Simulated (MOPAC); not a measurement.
# C2H3IO (SMILES O/C=C\I) at PM6-DH+

Aim: the vertical ionisation energy of C2H3IO at PM6-DH+, from 2 runs. 

The calculation is run with MOPAC 23.2.5.

2 further runs of the same task are left out: 2 set aside as unsound or not needed.

### Step 1. The molecule

The species is C2H3IO (7 atoms), meant as a singlet with charge 0. As SMILES, `O/C=C\I`. Geometry: optimised at PM6-DH+. This is one conformer, not always the lowest.

Bond lengths: O1–C2 1.358 Å, C2–C3 1.335 Å, C3–I4 2.082 Å, O1–H5 1.008 Å, C2–H6 1.095 Å, C3–H7 1.082 Å. Angles: O1–C2–C3 126.3°, C2–C3–I4 123.7°, O1–C2–H6 107.8°, C3–C2–H6 125.9°, C2–O1–H5 112.5°, C2–C3–H7 123.6°, I4–C3–H7 112.7°.

### Step 2. Vibrational wavenumbers at PM6-DH+

input.mop reads:

```
PM6-DH+ THERMO(200,600,200) FORCE AUX(PRECISION=6) T=10M THREADS=1
C2H3IO charge 0
OC=CI
O     -0.740898 1     1.341913 1     0.152238 1
C      0.353175 1     0.547938 1     0.281952 1
C      0.445872 1    -0.733706 1    -0.078275 1
I     -1.115660 1    -1.808352 1    -0.939064 1
H     -1.522292 1     0.857549 1    -0.261384 1
H      1.149369 1     1.146756 1     0.736003 1
H      1.342291 1    -1.326422 1     0.046035 1
```

Started as:

```bash
$ mopac input.mop
```

input.out, cut to the lines that bear on the results:

```text
MOPAC v23.2.5
PM6-DH+ CALCULATION RESULTS
[...]
           Empirical Formula: C2 H3 O I  =     7 atoms
      MOLECULAR POINT GROUP   :   Cs
[...]
 DIPOLE           X         Y         Z       TOTAL
 POINT-CHG.     0.524    -1.103    -0.001     1.221
 HYBRID        -0.476     0.842     0.000     0.967
 SUM            0.048    -0.261    -0.001     0.266
          GRADIENT NORM =   0.10208
[...]
          ZERO POINT ENERGY      26.236 KCAL/MOL
[...]
 FREQUENCY           162.17         O 1 -- C 2         +32.2% (334.9%)      0.1%
[...]
 FREQUENCY           306.68         C 2 -- C 3         +36.1% (130.4%)      0.0%
[...]
 FREQUENCY          1750.36         C 2 -- C 3         +39.3% ( 98.8%)     99.8%
[...]
 FREQUENCY          2496.09         O 1 -- H 5         +99.0% ( 99.5%)     97.6%
[...]
 FREQUENCY          2718.73         C 2 -- H 6         +93.0% ( 98.0%)    100.0%
[...]
 FREQUENCY          2753.67         C 3 -- H 7         +94.4% ( 98.2%)     99.9%
[...]
   TEMP. (K)   PARTITION FUNCTION   H.O.F.    ENTHALPY  HEAT CAPACITY ENTROPY
                                   KCAL/MOL   CAL/MOLE    CAL/K/MOL  CAL/K/MOL
 298.00  VIB.     0.3147D+01                  1141.0428     9.0080     6.1073
         ROT.     0.1244D+06                   888.2803     2.9808    26.2937
         INT.     0.3916D+06                  2029.3231    11.9889    32.4010
         TRA.     0.2142D+28                  1480.4672     4.9680    41.2966
         TOT.                      -18.798    3509.7903    16.9569    73.6976
 200.00  VIB.     0.1749D+01                   429.3256     5.4736     3.2581
         ROT.     0.6842D+05                   596.1613     2.9808    25.1050
[...]
           FORCE CONSTANT IN CARTESIAN COORDINATES (Millidynes/A)
    ATOM   CHEMICAL       X               Y               Z
   NUMBER   SYMBOL  FORCE CONSTANT  FORCE CONSTANT  FORCE CONSTANT
      1       O        7.305020        4.145038        0.450288
      2       C       10.393279       11.180178        1.906488
      3       C        8.434773        9.094489        1.269175
      4       I        0.460479        2.501500        0.078980
      5       H        1.656341        2.725712        0.143177
      6       H        1.180107        3.789426        0.340510
      7       H        4.216436        0.684411        0.304035
[...]
 * JOB ENDED NORMALLY *
[...]
```

Wall time 0.12 s (1 thread of Arm Neoverse V2, shared host).

### Step 3. The doublet cation: a single-point energy at PM6-DH+

input.mop: that of step 2 with these lines changed.

```diff
@@ -1,4 +1,4 @@
-PM6-DH+ THERMO(200,600,200) FORCE AUX(PRECISION=6) T=10M THREADS=1
-C2H3IO charge 0
-OC=CI
+PM6-DH+ UHF 1SCF DISP CHARGE=1 DOUBLET AUX(PRECISION=9) THREADS=1
+
+
 O     -0.740898 1     1.341913 1     0.152238 1
```

Started as:

```bash
$ mopac input.mop
```

input.out, cut to the lines that bear on the results:

```text
MOPAC v23.2.5
PM6-DH+ CALCULATION RESULTS
[...]
           Empirical Formula: C2 H3 O I  =     7 atoms
      MOLECULAR POINT GROUP   :   Cs
[...]
     SCF FIELD WAS ACHIEVED
[...]
                              SUM =        194.70093 KCAL/MOL = FINAL HEAT OF FORMATION
          TOTAL ENERGY            =       -816.23501 EV
          ELECTRONIC ENERGY       =      -2138.04071 EV
          CORE-CORE REPULSION     =       1321.80570 EV
          COSMO AREA              =        113.21 SQUARE ANGSTROMS
          COSMO VOLUME            =        100.99 CUBIC ANGSTROMS
          IONIZATION POTENTIAL    =         15.584500 EV
          ALPHA SOMO LUMO (EV)    =        -15.965 -7.091
          BETA  SOMO LUMO (EV)    =        -15.585 -9.020
          NO. OF ALPHA ELECTRONS  =         12
          NO. OF BETA  ELECTRONS  =         11
          MOLECULAR WEIGHT        =        169.9496         POINT GROUP:  Cs
[...]
                             CARTESIAN COORDINATES
   1    O       -0.740898000     1.341913000     0.152238000
   2    C        0.353175000     0.547938000     0.281952000
   3    C        0.445872000    -0.733706000    -0.078275000
   4    I       -1.115660000    -1.808352000    -0.939064000
   5    H       -1.522292000     0.857549000    -0.261384000
   6    H        1.149369000     1.146756000     0.736003000
   7    H        1.342291000    -1.326422000     0.046035000
           Empirical Formula: C2 H3 O I  =     7 atoms
      MOLECULAR POINT GROUP   :   Cs
[...]
              NET ATOMIC CHARGES AND DIPOLE CONTRIBUTIONS
  ATOM NO.   TYPE          CHARGE      No. of ELECS.   s-Pop       p-Pop       d-Pop
    1          O          -0.214400        6.2144     1.82958     4.38482
    2          C           0.285436        3.7146     1.13966     2.57491
    3          C          -0.304231        4.3042     1.13926     3.16497
    4          I           0.408336        6.5917     1.97601     4.60946     0.00619
    5          H           0.340432        0.6596     0.65957
    6          H           0.229929        0.7701     0.77007
    7          H           0.254498        0.7455     0.74550
 DIPOLE           X         Y         Z       TOTAL
 POINT-CHG.     2.866     3.865     2.159     5.274
 HYBRID        -0.934    -0.512    -0.474     1.166
 SUM            1.932     3.353     1.685     4.221
[...]
                    (S**2)  =    0.762686
[...]
 * JOB ENDED NORMALLY *
[...]
```

Run time: 0.04 s. Hardware: 1 thread of Arm Neoverse V2, shared host.

### Step 4. Outcome

At PM6-DH+:

```
                                          quantity           value
                 run 2, PM6-DH+: heat of formation  -18.8 kcal/mol
        run 2, PM6-DH+: lowest harmonic wavenumber        162 cm⁻¹
       run 2, PM6-DH+: highest harmonic wavenumber       2754 cm⁻¹
                 run 2, PM6-DH+: zero-point energy    109.8 kJ/mol
                      doublet cation: total energy    -29.99608 Eh
        doublet cation: HOMO energy (over α and β)       -15.59 eV
        doublet cation: LUMO energy (over α and β)        -9.02 eV
                 doublet cation: dispersion energy    -0.99 kJ/mol
                 doublet cation: heat of formation  194.7 kcal/mol
                              doublet cation: ⟨S²⟩           0.763
vertical ionisation energy (to the doublet cation)        9.258 eV
```

**Reading.** The vertical ionisation energy comes to 9.26 eV (893 kJ/mol). All 15 modes (run 2, PM6-DH+) are real, so the shape is a minimum at this level.
